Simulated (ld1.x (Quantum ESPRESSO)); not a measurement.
# Pseudopotential generation for cerium: TM, PBE

Do these settings give a usable potential? It is generated, then checked for transferability, scattering, ghosts and hardness.

Program: ld1.x (Quantum ESPRESSO) 7.5. Reference atom: PBE, non-relativistic, spherical and spin-unpolarised. All values are calculated.

## Step 1: The atom and the settings

Typed settings, in words:

```json
{
 "element": "cerium (Ce, Z = 58)",
 "type": "norm-conserving Troullier–Martins (Kleinman–Bylander form)",
 "frozen core": "[Kr]",
 "valence charge": "22",
 "reference configuration": "4d10 4f1 5s2 5p6 5d1 6s1 6p0 (charge +1)",
 "partial waves": "5p (bound): rc 2.10 bohr; 4d (bound): rc 1.15 bohr; 4f (bound): rc 1.55 bohr; 5s (bound): rc 2.25 bohr",
 "occupied shells without a wave": "5d, 6s",
 "local potential": "the s channel",
 "core correction": "Bessel-smoothed model core inside 0.75 bohr"
}
```

## Step 2: The generation run

Input file Ce.in:

```
 &input
   title='Ce', zed=58., rel=0, dft='PBE', iswitch=3,
   config='[Xe] 4f1 5d1 6s1 6p0',
   nld=4, rlderiv=2.45, eminld=-11.0, emaxld=5.0, deld=0.04
 /
 &inputp
   pseudotype=2, tm=.true., lloc=0,
   nlcc=.true., new_core_ps=.true., rcore=0.75,
   file_pseudopw='Ce.UPF', file_wfcaegen='ae.wfc', file_wfcncgen='nc.wfc', file_beta='beta', file_chi='chi'
 /
4
5P  2  1   6.00   0.00  2.10  2.10  0.0
4D  3  2  10.00   0.00  1.15  1.15  0.0
4F  4  3   1.00   0.00  1.55  1.55  0.0
5S  1  0   2.00   0.00  2.25  2.25  0.0
 &test
   configts(1)='4d10 4f1 5s2 5p6 5d1 6s1 6p0'
 /
```

Command:

```
$ ld1.x < Ce.in > Ce.out
```

What the program wrote to Ce.out (without the banner and most projector matrices):

```text
     Program LD1 v.7.5
     --------------------------- All-electron run ----------------------------

     Ce

     atomic number is 58.00
     dft =PBE   lsd =0 sic =0 latt =0  beta=0.20 tr2=1.0E-14
     Exchange-correlation= PBE
                           (   1   4   3   4   0   0   0)
     mesh =1255 r(mesh) = 100.94310 a.u. xmin = -7.00 dx = 0.01250
     1 Ry =  13.60569312 eV

     n l     nl                  e(Ry)          e(Ha)          e(eV)
     1 0     1S 1( 2.00)     -2815.4377     -1407.7189    -38305.9815
     2 0     2S 1( 2.00)      -438.1255      -219.0627     -5961.0011
     2 1     2P 1( 6.00)      -414.4043      -207.2021     -5638.2572
     3 0     3S 1( 2.00)       -94.5852       -47.2926     -1286.8971
     3 1     3P 1( 6.00)       -84.3330       -42.1665     -1147.4093
     4 0     4S 1( 2.00)       -19.3455        -9.6727      -263.2085
     4 1     4P 1( 6.00)       -15.5191        -7.7596      -211.1481
     3 2     3D 1(10.00)       -65.2429       -32.6214      -887.6742
     5 0     5S 1( 2.00)        -3.1541        -1.5770       -42.9133
     5 1     5P 1( 6.00)        -2.1152        -1.0576       -28.7791
     4 2     4D 1(10.00)        -8.8106        -4.4053      -119.8742
     4 3     4F 1( 1.00)        -1.0779        -0.5390       -14.6658
     5 2     5D 1( 1.00)        -0.6707        -0.3353        -9.1252
     6 0     6S 1( 1.00)        -0.5932        -0.2966        -8.0712
     6 1     6P 1( 0.00)        -0.4015        -0.2007        -5.4626

     final scf error:  5.3E-15 reached in  43 iterations

     Etot =  -17138.015038 Ry,   -8569.007519 Ha, -233174.573347 eV

     Ekin =   17132.403879 Ry,    8566.201940 Ha,  233098.229637 eV
     Encl =  -40545.971277 Ry,  -20272.985638 Ha, -551656.042567 eV
     Eh   =    6679.749795 Ry,    3339.874897 Ha,   90882.625848 eV
     Exc  =    -404.197435 Ry,    -202.098718 Ha,   -5499.386265 eV

     normalization and overlap integrals

     s(1S/1S) =  1.000000  <r> =   0.0262  <r2> =    0.0009  r(max) =   0.0175
     s(2S/2S) =  1.000000  <r> =   0.1121  <r2> =    0.0147  r(max) =   0.0956
     s(2P/2P) =  1.000000  <r> =   0.0953  <r2> =    0.0110  r(max) =   0.0744
     s(3S/3S) =  1.000000  <r> =   0.2934  <r2> =    0.0982  r(max) =   0.2697
     s(3P/3P) =  1.000000  <r> =   0.2833  <r2> =    0.0929  r(max) =   0.2565
     s(4S/4S) =  1.000000  <r> =   0.6678  <r2> =    0.5025  r(max) =   0.6232
     s(4P/4P) =  1.000000  <r> =   0.6880  <r2> =    0.5375  r(max) =   0.6310
     s(3D/3D) =  1.000000  <r> =   0.2542  <r2> =    0.0760  r(max) =   0.2074
     s(5S/5S) =  1.000000  <r> =   1.5886  <r2> =    2.8317  r(max) =   1.4399
     s(5P/5P) =  1.000000  <r> =   1.7797  <r2> =    3.5819  r(max) =   1.5715
     s(4D/4D) =  1.000000  <r> =   0.7411  <r2> =    0.6361  r(max) =   0.6551
     s(4F/4F) =  1.000000  <r> =   1.0269  <r2> =    1.3626  r(max) =   0.6887
     s(5D/5D) =  1.000000  <r> =   2.6336  <r2> =    8.1423  r(max) =   2.0690
     s(6S/6S) =  1.000000  <r> =   4.1561  <r2> =   19.3393  r(max) =   3.7231
     s(6P/6P) =  1.000000  <r> =   5.0363  <r2> =   28.4330  r(max) =   4.4351

     ------------------------ End of All-electron run ------------------------

     --------------------- Generating NC pseudopotential ---------------------

      Generating local pot.: lloc=0, matching radius rcloc =   2.2500

      Computing core charge for nlcc:

       r > 0.75 : true rho core
      Core charge pseudized with two Bessel functions
      Integrated core pseudo-charge :  14.63

      Wfc   5P  rcut= 2.095  Using Troullier-Martins method

      Wfc   4D  rcut= 1.150  Using Troullier-Martins method

      Wfc   4F  rcut= 1.552  Using Troullier-Martins method

     ------------------- End of pseudopotential generation -------------------

     [... the all-electron block is printed once more ...]


     Computing logarithmic derivative in   2.44936

       Warning: n=3, l=2 expected 0 nodes, found 1
       Setting wfc to zero for this iteration
       (This warning will only be printed once per wavefunction)

       Warning: n=3, l=1 expected 1 nodes, found 2
       Setting wfc to zero for this iteration
       (This warning will only be printed once per wavefunction)

     Computing logarithmic derivative in   2.44936
     Computing the partial wave expansion
       no projector for channel:   0
     R is outside the sphere for l=    1 j= 0.00
     R is outside the sphere for l=    2 j= 0.00
     R is outside the sphere for l=    3 j= 0.00

     ---------------------- Testing the pseudopotential ----------------------

     Ce

     atomic number is 58.00   valence charge is 22.00
     dft =PBE   lsd =0 sic =0 latt =0  beta=0.20 tr2=1.0E-14
     mesh =1255 r(mesh) = 100.94310 xmin = -7.00 dx = 0.01250

     n l     nl             e AE (Ry)        e PS (Ry)    De AE-PS (Ry)
     3 2     4D   1(10.00)       -8.81059       -8.81059       -0.00000
     4 3     4F   1( 1.00)       -1.07792       -1.07792       -0.00000
     1 0     5S   1( 2.00)       -3.15407       -3.15407        0.00000
     2 1     5P   1( 6.00)       -2.11522       -2.11522        0.00000
     4 2     5D   1( 1.00)       -0.67069       -0.55937       -0.11132  !
     2 0     6S   1( 1.00)       -0.59322       -0.63382        0.04060  !
     3 1     6P   1( 0.00)       -0.40149       -0.40149        0.00000

     eps = 9.9E-15  iter = 18

     Etot =  -17138.015038 Ry,   -8569.007519 Ha, -233174.573347 eV
     Etotps =  -450.507136 Ry,    -225.253568 Ha,   -6129.461844 eV

     Ekin =     239.124321 Ry,     119.562160 Ha,    3253.452127 eV
     Encl =    -641.709847 Ry,    -320.854924 Ha,   -8730.907259 eV
     Ehrt =     311.965508 Ry,     155.982754 Ha,    4244.506968 eV
     Ecxc =     -78.889312 Ry,     -39.444656 Ha,   -1073.343770 eV
     (Ecc =     -34.995976 Ry,     -17.497988 Ha,    -476.144517 eV)
     Epseu=    -280.997805 Ry,    -140.498903 Ha,   -3823.169909 eV

     ---------------------- End of pseudopotential test ----------------------
```

It took 2.4 s on 1 thread, shared host. (Generation and the later configuration tests together.)

All-electron and pseudo partial waves u(r) = r·R(r), from the program's wave files:

| r (bohr) | 4f AE | 4f PS | 4d AE | 4d PS |
| --- | --- | --- | --- | --- |
| 0.113 | 0.0618 | 0.0043 | -0.5983 | 0.0322 |
| 0.225 | 0.3158 | 0.0584 | -0.5529 | 0.2208 |
| 0.338 | 0.6126 | 0.2361 | 0.2159 | 0.5873 |
| 0.450 | 0.8305 | 0.5350 | 0.8860 | 0.9862 |
| 0.563 | 0.9514 | 0.8565 | 1.2287 | 1.2496 |
| 0.675 | 0.9891 | 1.0691 | 1.2911 | 1.3041 |
| 0.788 | 0.9720 | 1.1253 | 1.1911 | 1.1997 |
| 0.900 | 0.9234 | 1.0609 | 1.0216 | 1.0243 |
| 1.013 | 0.8586 | 0.9439 | 0.8357 | 0.8360 |
| 1.125 | 0.7886 | 0.8272 | 0.6647 | 0.6647 |
| 1.238 | 0.7180 | 0.7294 | 0.5169 | 0.5169 |
| 1.350 | 0.6508 | 0.6525 | 0.3971 | 0.3971 |
| 1.463 | 0.5870 | 0.5871 | 0.3010 | 0.3010 |
| 1.575 | 0.5283 | 0.5283 | 0.2267 | 0.2267 |
| 1.688 | 0.4738 | 0.4738 | 0.1691 | 0.1691 |
| 1.800 | 0.4246 | 0.4246 | 0.1257 | 0.1257 |
| 1.913 | 0.3795 | 0.3795 | 0.0928 | 0.0928 |
| 2.025 | 0.3393 | 0.3393 | 0.0685 | 0.0685 |
| 2.138 | 0.3028 | 0.3028 | 0.0502 | 0.0502 |
| 2.250 | 0.2703 | 0.2703 | 0.0368 | 0.0368 |
| 2.363 | 0.2411 | 0.2411 | 0.0269 | 0.0269 |
| 2.475 | 0.2153 | 0.2153 | 0.0196 | 0.0196 |
| 2.588 | 0.1921 | 0.1921 | 0.0143 | 0.0143 |
| 2.700 | 0.1716 | 0.1716 | 0.0104 | 0.0104 |
| 2.813 | 0.1532 | 0.1532 | 0.0075 | 0.0075 |
| 2.925 | 0.1370 | 0.1370 | 0.0055 | 0.0055 |

(Part 1 of 2 ends here.)
